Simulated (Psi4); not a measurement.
# HfH4O4 (SMILES O[Hf](O)(O)O) at CAM-B3LYP/def2-SVP (core potential), part 2 of 2

Psi4 1.11.

## (3) The doublet cation: a single-point energy at UCAM-B3LYP/def2-SVP (core potential)

File job.py:

```python
import psi4

psi4.set_memory('2200 MB')
psi4.set_num_threads(1)
psi4.core.set_output_file('psi4.out', False)

geom = psi4.geometry("""
1 2
O     -0.465480     0.093230     1.875660
Hf    -0.000030    -0.000030    -0.000040
O      1.882280     0.386640    -0.225910
O     -0.373310    -1.778130    -0.665360
O     -1.043620     1.298150    -0.984570
H     -0.650000    -0.255480     2.740830
H      2.637200     0.928630    -0.427210
H     -0.213580    -2.562040    -1.179310
H     -1.773460     1.889040    -1.134080
symmetry c1
""")

psi4.set_options({
    'basis': 'def2-SVP',
    'reference': 'uks',
    'puream': True,
    'e_convergence': 1e-09,
    'd_convergence': 1e-08,
    'scf_type': 'pk',
    'dft_radial_points': 99,
    'dft_spherical_points': 590,
    'maxiter': 100,
})

E, wfn = psi4.energy("cam-b3lyp", return_wfn=True)
psi4.oeprop(wfn, "LOWDIN_CHARGES", "WIBERG_LOWDIN_INDICES", "MAYER_INDICES")
print(f'cam-b3lyp energy: {E:.10f} Eh')
for k, v in sorted(psi4.core.scalar_variables().items()):
    print(f'{k:45s} {v:18.10f}')
```

Command:

```bash
$ python job.py
```

psi4.out:

```text
=> Loading Basis Set <=

    Name: DEF2-SVP
    Role: ORBITAL
    Keyword: BASIS

    !!!  WARNING: ECP capability is in beta. Please check occupations closely.  !!!

         ---------------------------------------------------------
                                   SCF
                              UKS Reference
                        1 Threads,   2098 MiB Core
         ---------------------------------------------------------

  ==> Geometry <==

    Molecular point group: c1
    Full point group: C1

    Geometry (in Angstrom), charge = 1, multiplicity = 2:

       Center              X                  Y                   Z               Mass
    ------------   -----------------  -----------------  -----------------  -----------------
         O           -0.465450492995     0.093258257516     1.875699704976    15.994914619570
         HF          -0.000000492995    -0.000001742484    -0.000000295024   179.946557000000
         O            1.882309507005     0.386668257516    -0.225870295024    15.994914619570
[... 5 lines of this table left out ...]
         H           -1.773430492995     1.889068257516    -1.134040295024     1.007825032230

  Running in c1 symmetry.

  Rotational constants: A =      0.09341  B =      0.09341  C =      0.09232 [cm^-1]
  Rotational constants: A =   2800.48552  B =   2800.40008  C =   2767.62358 [MHz]
  Nuclear repulsion =  209.799067165446104

  Charge       = 1
  Multiplicity = 2
  Electrons    = 47
  Nalpha       = 24
  Nbeta        = 23

  ==> Algorithm <==

  SCF Algorithm Type is PK.
  DIIS enabled.
  MOM disabled.
  Fractional occupation disabled.
  Guess Type is SAD.
  Energy threshold   = 1.00e-09
  Density threshold  = 1.00e-08
  Integral threshold = 1.00e-12

  ==> Primary Basis <==

  Basis Set: DEF2-SVP
    Blend: DEF2-SVP
    Number of shells: 48
    Number of basis functions: 108
    Number of Cartesian functions: 117
    Spherical Harmonics?: true
    Max angular momentum: 3

  Core potential: DEF2-SVP
    Number of shells: 4
    Number of ECP primitives: 10
    Number of ECP core electrons: 60
    Max angular momentum: 3

  ==> DFT Potential <==

   => LibXC <=

    Version 7.1.2

   => Composite Functional: CAM-B3LYP <=

    CAM-B3LYP Hyb-GGA Exchange-Correlation Functional

    Deriv               =              1
    GGA                 =           TRUE
    Meta                =          FALSE

    Exchange Hybrid     =           TRUE
    MP2 Hybrid          =          FALSE

   => Exchange Functionals <=

    0.3500         Becke 88 [omega = 0.3300]
    0.4600   Short-range recipe for B88 functional - erf [omega = 0.3300]

   => Exact (HF) Exchange <=

    0.4600            HF,LR [omega = 0.3300]
    0.1900               HF

   => Correlation Functionals <=

    0.1900   Vosko, Wilk & Nusair (VWN5)
    0.8100   Lee, Yang & Parr

   => LibXC Density Thresholds  <==

    XC_HYB_GGA_XC_CAM_B3LYP:  1.00E-14

   => Molecular Quadrature <=

    Radial Scheme          =       TREUTLER
    Pruning Scheme         =           NONE
    Nuclear Scheme         =       TREUTLER

    Blocking Scheme        =         OCTREE
    BS radius alpha        =              1
    Pruning alpha          =              1
    Radial Points          =             99
    Spherical Points       =            590
    Total Points           =         504300
    Total Blocks           =           3622
    Max Points             =            256
    Max Functions          =            105
    Weights Tolerance      =       1.00E-15

  ==> Integral Setup <==

  Using in-core PK algorithm.
   Calculation information:
      Number of atoms:                   9
      Number of AO shells:              48
      Number of primitives:             87
      Number of atomic orbitals:       117
      Number of basis functions:       108

      Integral cutoff                 1.00e-12
      Number of threads:                 1

  Performing in-core PK
  Using 51976323 doubles for integral storage.
  We computed 574246 shell quartets total.
  Whereas there are 692076 unique shell quartets.

  Computing range-separated integrals for PK
  We computed 574246 wK shell quartets total.
  Whereas there are 692076 wK unique shell quartets.

  ==> DiskJK: Disk-Based J/K Matrices <==

    J tasked:                  Yes
    K tasked:                  Yes
    wK tasked:                 Yes
    Omega:               3.300E-01
    Memory [MiB]:             1037
    Schwarz Cutoff:          1E-12

  Cached 50.0% of DFT collocation blocks in 0.508 [GiB].

  Minimum eigenvalue in the overlap matrix is 8.2240255600E-03.
  Reciprocal condition number of the overlap matrix is 1.9295219925E-03.
    Using symmetric orthogonalization.

  ==> Pre-Iterations <==

  SCF Guess: Superposition of Atomic Densities via on-the-fly atomic UHF (no occupation information).

   -------------------------
    Irrep   Nso     Nmo
   -------------------------
     A        108     108
   -------------------------
    Total     108     108
   -------------------------

  ==> Iterations <==

                        Total Energy        Delta E     RMS |[F,P]|

   @UKS iter SAD:  -349.65774879606857   -3.49658e+02   0.00000e+00
   @UKS iter   1:  -350.32205452040665   -6.64306e-01   1.02984e-02 DIIS/ADIIS
   @UKS iter   2:  -349.13740817355460    1.18465e+00   1.85177e-02 DIIS/ADIIS
   @UKS iter   3:  -350.71259963434625   -1.57519e+00   4.56754e-03 DIIS/ADIIS
   @UKS iter   4:  -350.81090992357542   -9.83103e-02   9.39346e-04 DIIS/ADIIS
   @UKS iter   5:  -350.81506163691176   -4.15171e-03   2.48491e-04 DIIS/ADIIS
   @UKS iter   6:  -350.81551348283142   -4.51846e-04   2.15334e-04 DIIS/ADIIS
   @UKS iter   7:  -350.81574244056270   -2.28958e-04   1.39708e-04 DIIS/ADIIS
   @UKS iter   8:  -350.81593110332790   -1.88663e-04   9.63911e-05 DIIS
   @UKS iter   9:  -350.81603075108478   -9.96478e-05   8.09728e-05 DIIS
[... 35 lines of further cycles ...]
   @UKS iter  45:  -350.81628452009232    1.09741e-07   5.67270e-07 DIIS
   @UKS iter  46:  -350.81628441393832    1.06154e-07   3.59874e-07 DIIS
   @UKS iter  47:  -350.81628441643386   -2.49554e-09   1.41328e-07 DIIS
   @UKS iter  48:  -350.81628441169346    4.74040e-09   1.41897e-07 DIIS
   @UKS iter  49:  -350.81628440892808    2.76538e-09   7.58933e-08 DIIS
   @UKS iter  50:  -350.81628440844884    4.79247e-10   7.59287e-08 DIIS
   @UKS iter  51:  -350.81628440875642   -3.07580e-10   3.36109e-08 DIIS
   @UKS iter  52:  -350.81628440884725   -9.08358e-11   1.65468e-08 DIIS
   @UKS iter  53:  -350.81628440890086   -5.36033e-11   3.27916e-08 DIIS
   @UKS iter  54:  -350.81628440891939   -1.85310e-11   8.83233e-09 DIIS
  Energy and wave function converged.

  ==> Post-Iterations <==

   Electrons on quadrature grid:
      Nalpha   =   24.0000024390 ; deviation = 2.439e-06
      Nbeta    =   23.0000019077 ; deviation = 1.908e-06
      Ntotal   =   47.0000043467 ; deviation = 4.347e-06

   @Spin Contamination Metric:   2.113141060E-02
   @S^2 Expected:                7.500000000E-01
   @S^2 Observed:                7.711314106E-01
   @S   Expected:                5.000000000E-01
   @S   Observed:                5.000000000E-01

    Orbital Energies [Eh]
    ---------------------

    Alpha Occupied:

       1A    -19.469953     2A    -19.469861     3A    -19.392795
       4A    -19.392607     5A     -2.772712     6A     -1.623975
       7A     -1.619172     8A     -1.615510     9A     -1.289123
[... 4 lines of this table left out ...]
      22A     -0.593092    23A     -0.592801    24A     -0.566127

    Alpha Virtual:

      25A     -0.144453    26A     -0.127481    27A     -0.121369
      28A     -0.103388    29A     -0.100254    30A     -0.092644
      31A     -0.091464    32A     -0.073495    33A     -0.072897
[... 24 lines of this table left out ...]
     106A      3.666933   107A     71.095276   108A    705.645519

    Beta Occupied:

       1A    -19.458042     2A    -19.457951     3A    -19.389286
       4A    -19.389120     5A     -2.774720     6A     -1.626180
       7A     -1.621330     8A     -1.616782     9A     -1.258997
[... 4 lines of this table left out ...]
      22A     -0.561631    23A     -0.557973

    Beta Virtual:

      24A     -0.433757    25A     -0.142526    26A     -0.125720
      27A     -0.111075    28A     -0.101763    29A     -0.094551
      30A     -0.089484    31A     -0.086720    32A     -0.072175
[... 24 lines of this table left out ...]
     105A      3.619948   106A      3.671983   107A     71.100739
     108A    705.671450

    Final Occupation by Irrep:
              A
    DOCC [    23 ]
    SOCC [     1 ]
    NA   [    24 ]
    NB   [    23 ]

  @UKS Final Energy:  -350.81628440891939

   => Energetics <=

    Nuclear Repulsion Energy =            209.7990671654461039
    One-Electron Energy =                -904.6660066090107648
    Two-Electron Energy =                 374.2693305780785522
    DFT Exchange-Correlation Energy =     -30.2186755434332781
    Empirical Dispersion Energy =           0.0000000000000000
    VV10 Nonlocal Energy =                  0.0000000000000000
    Total Energy =                       -350.8162844089193868

  UHF NO Occupations:
  HONO-2 :   22  A 1.9986300
  HONO-1 :   23  A 1.9920413
  HONO-0 :   24  A 1.0000000
  LUNO+0 :   25  A 0.0079587
  LUNO+1 :   26  A 0.0013700
  LUNO+2 :   27  A 0.0007197
  LUNO+3 :   28  A 0.0001379

Computation Completed

Properties will be evaluated at   0.000000,   0.000000,   0.000000 [a0]

Properties computed using the SCF density matrix

 Multipole Moments:

 ------------------------------------------------------------------------------------
     Multipole            Electronic (a.u.)      Nuclear  (a.u.)        Total (a.u.)
 ------------------------------------------------------------------------------------

 L = 1.  Multiply by 2.5417464519 to convert [e a0] to [Debye]
 Dipole X            :          0.4846774            0.0003332            0.4850107
 Dipole Y            :          0.1626527            0.0005033            0.1631560
 Dipole Z            :          0.5649000            0.0004079            0.5653079
 Magnitude           :                                                    0.7625144

 ------------------------------------------------------------------------------------

	total time  =        112 seconds =       1.87 minutes

Properties will be evaluated at   0.000000,   0.000000,   0.000000 [a0]
OEProp: No title given, name of density matrix used for the following properties is 'SCF alpha density'
  Lowdin Charges: (a.u.)
   Center  Symbol    Alpha    Beta     Spin     Total
       1     O     4.18423  3.75326  0.43097  0.06250
       2    HF     5.70075  5.82279 -0.12203  0.47646
       3     O     4.18418  3.75344  0.43074  0.06238
[... 5 lines of this table left out ...]
       9     H     0.43582  0.43492  0.00091  0.12926

  Total alpha = 24.00000, Total beta = 23.00000, Total charge =  1.00000

  Mayer Bond Indices:

  Total Bond Index:
  Irrep: 1 Size: 9 x 9

                 1                   2                   3                   4                   5

    1     0.00000000000000     0.97392352087664     0.19262536410470     0.06184964380569     0.09271955261489
    2     0.97392352087664     0.00000000000000     0.97403292990993     1.18030441368570     1.18092407062884
    3     0.19262536410470     0.97403292990993     0.00000000000000     0.09312040895028     0.06147251238787
[... 5 lines of this table left out ...]
    9     0.00090233887225     0.05261387730628     0.00059029105448     0.00053705073533     0.91416803211318

                 6                   7                   8                   9

    1     0.90835065529169     0.00179193015437     0.00059410474245     0.00090233887225
    2     0.04424648138356     0.04424605539306     0.05259807021365     0.05261387730628
    3     0.00179294539344     0.90835187952226     0.00090559932591     0.00059029105448
[... 5 lines of this table left out ...]
    9    -0.00000412968529    -0.00000788265133     0.00000871124165     0.00000000000000

  Alpha Contribution:
  Irrep: 1 Size: 9 x 9

                 1                   2                   3                   4                   5

    1     0.00000000000000     0.44491459888041     0.00402977412361     0.00529664847365     0.00594309490823
    2     0.44491459888041     0.00000000000000     0.44500785316420     0.57828900522262     0.57867746755967
    3     0.00402977412361     0.44500785316420     0.00000000000000     0.00593984219710     0.00530307694629
[... 5 lines of this table left out ...]
    9     0.00010453519191     0.02618601793927     0.00003099798668     0.00017924147515     0.45777877126653

                 6                   7                   8                   9

    1     0.45507950117093     0.00004089858630     0.00003093593953     0.00010453519191
    2     0.02179914509055     0.02179845637379     0.02617700842387     0.02618601793927
    3     0.00004097134524     0.45508066637060     0.00010457265430     0.00003099798668
[... 5 lines of this table left out ...]
    9    -0.00000541988245    -0.00000689867473     0.00000330354062     0.00000000000000

  Beta Contribution:
  Irrep: 1 Size: 9 x 9

                 1                   2                   3                   4                   5

    1     0.00000000000000     0.52900892199623     0.18859558998109     0.05655299533204     0.08677645770666
    2     0.52900892199623     0.00000000000000     0.52902507674573     0.60201540846308     0.60224660306917
    3     0.18859558998109     0.52902507674573     0.00000000000000     0.08718056675318     0.05616943544158
[... 5 lines of this table left out ...]
    9     0.00079780368034     0.02642785936701     0.00055929306780     0.00035780926018     0.45638926084665

                 6                   7                   8                   9

    1     0.45327115412075     0.00175103156807     0.00056316880293     0.00079780368034
    2     0.02244733629302     0.02244759901927     0.02642106178978     0.02642785936701
    3     0.00175197404820     0.45327121315166     0.00080102667161     0.00055929306780
[... 5 lines of this table left out ...]
    9     0.00000129019716    -0.00000098397660     0.00000540770102     0.00000000000000

  Atomic Valences:

 #  #
 Irrep: 1
      1:    2.232757110462681
      2:    4.502889419397669
      3:    2.232891930648869
      4:    2.289089715301021
      5:    2.288945300397867
      6:    0.955917566761797
      7:    0.955918372856255
      8:    0.968781610313941
      9:    0.968808288986543

  Wiberg Bond Indices using Orthogonal Lowdin Orbitals:

  Total Bond Index:
  Irrep: 1 Size: 9 x 9

                 1                   2                   3                   4                   5

    1     0.00000000000000     1.37503454689371     0.18331655872397     0.06347281305486     0.09121877854946
    2     1.37503454689371     0.00000000000000     1.37511006331430     1.54867962879712     1.54916366301760
    3     0.18331655872397     1.37511006331430     0.00000000000000     0.09158240660594     0.06312812674156
[... 5 lines of this table left out ...]
    9     0.00375874267774     0.08143131271899     0.00201024970779     0.00191211486512     1.08468595345021

                 6                   7                   8                   9

    1     1.07439693948378     0.00502945882168     0.00201854614906     0.00375874267774
    2     0.07285392644016     0.07285862268255     0.08140537324086     0.08143131271899
    3     0.00503057191702     1.07439709701908     0.00376831350215     0.00201024970779
[... 5 lines of this table left out ...]
    9     0.00016322050477     0.00012940463827     0.00009804591134     0.00000000000000

  Alpha Contribution:
  Irrep: 1 Size: 9 x 9

                 1                   2                   3                   4                   5

    1     0.00000000000000     0.66389440892633     0.00622322877604     0.00806467962936     0.00837455238650
    2     0.66389440892633     0.00000000000000     0.66395847957290     0.76714683625255     0.76743736416872
    3     0.00622322877604     0.66395847957290     0.00000000000000     0.00837113923139     0.00807250750042
[... 5 lines of this table left out ...]
    9     0.00076492541424     0.04045325035320     0.00044743335830     0.00073328555420     0.54697576978764

                 6                   7                   8                   9

    1     0.55034107867615     0.00041750211167     0.00044707459347     0.00076492541424
    2     0.03558021594694     0.03558303790163     0.04043840375583     0.04045325035320
    3     0.00041764652744     0.55033601205009     0.00076456945512     0.00044743335830
[... 5 lines of this table left out ...]
    9     0.00004812175602     0.00004898587389     0.00004242966084     0.00000000000000

  Beta Contribution:
  Irrep: 1 Size: 9 x 9

                 1                   2                   3                   4                   5

    1     0.00000000000000     0.71114013796738     0.17709332994793     0.05540813342550     0.08284422616296
    2     0.71114013796738     0.00000000000000     0.71115158374140     0.78153279254457     0.78172629884888
    3     0.17709332994793     0.71115158374140     0.00000000000000     0.08321126737455     0.05505561924113
[... 5 lines of this table left out ...]
    9     0.00299381726351     0.04097806236579     0.00156281634949     0.00117882931091     0.53771018366257

                 6                   7                   8                   9

    1     0.52405586080763     0.00461195671001     0.00157147155559     0.00299381726351
    2     0.03727371049322     0.03727558478092     0.04096696948503     0.04097806236579
    3     0.00461292538958     0.52406108496899     0.00300374404703     0.00156281634949
[... 5 lines of this table left out ...]
    9     0.00011509874875     0.00008041876438     0.00005561625049     0.00000000000000

  Atomic Valences:

 #  #
 Irrep: 1
      1:    2.798246384354263
      2:    6.156537137105294
      3:    2.798343387531816
      4:    2.836197413010634
      5:    2.835990030321273
      6:    1.159091659452056
      7:    1.159098686751038
      8:    1.174149260779157
      9:    1.174189044474236
```

On the terminal:

```text
cam-b3lyp energy: -350.8162844089 Eh
CURRENT ENERGY                                   -350.8162844089
CURRENT REFERENCE ENERGY                         -350.8162844089
DD SOLVATION ENERGY                                 0.0000000000
DFT FUNCTIONAL TOTAL ENERGY                      -350.8162844089
DFT TOTAL ENERGY                                 -350.8162844089
DFT VV10 ENERGY                                     0.0000000000
DFT XC ENERGY                                     -30.2186755434
GRID ELECTRONS ALPHA                               24.0000024390
GRID ELECTRONS BETA                                23.0000019077
GRID ELECTRONS TOTAL                               47.0000043467
NUCLEAR REPULSION ENERGY                          209.7990671654
ONE-ELECTRON ENERGY                              -904.6660066090
PCM POLARIZATION ENERGY                             0.0000000000
PE ENERGY                                           0.0000000000
SCF ITERATION ENERGY                             -350.8162844089
SCF ITERATIONS                                     54.0000000000
SCF TOTAL ENERGY                                 -350.8162844089
TWO-ELECTRON ENERGY                               374.2693305781
XC GRID RADIAL POINTS                              99.0000000000
XC GRID SPHERICAL POINTS                          590.0000000000
XC GRID TOTAL POINTS                           504300.0000000000
```

Run time: 1.9 min. Hardware: 1 thread of AMD EPYC 9R45 (Zen 5), shared host; peak memory 1.2 GiB.

## (4) What came out

The summary covers parts 1 to 2.

Level: CAM-B3LYP/def2-SVP (core potential).

```
                                          quantity          value
                      singlet HfH4O4: total energy  -351.21162 Eh
                     singlet HfH4O4: dipole moment         0.00 D
                       singlet HfH4O4: HOMO energy       -9.73 eV
                       singlet HfH4O4: LUMO energy        0.90 eV
                     singlet HfH4O4: HOMO–LUMO gap       10.63 eV
          singlet HfH4O4: largest force on an atom     0.349 eV/Å
                      doublet cation: total energy  -350.81628 Eh
doublet cation: HOMO energy (highest over α and β)      -15.18 eV
 doublet cation: LUMO energy (lowest over α and β)      -11.80 eV
                              doublet cation: ⟨S²⟩          0.771
vertical ionisation energy (to the doublet cation)      10.758 eV
```

Removing an electron at fixed nuclei costs 10.76 eV (248 kcal/mol). The largest force (singlet HfH4O4) is 0.35 eV/Å: the shape isn't a stationary point for this species at this level. −ε(HOMO) before ionisation, 9.73 eV, is 1.03 eV below this ionisation energy.
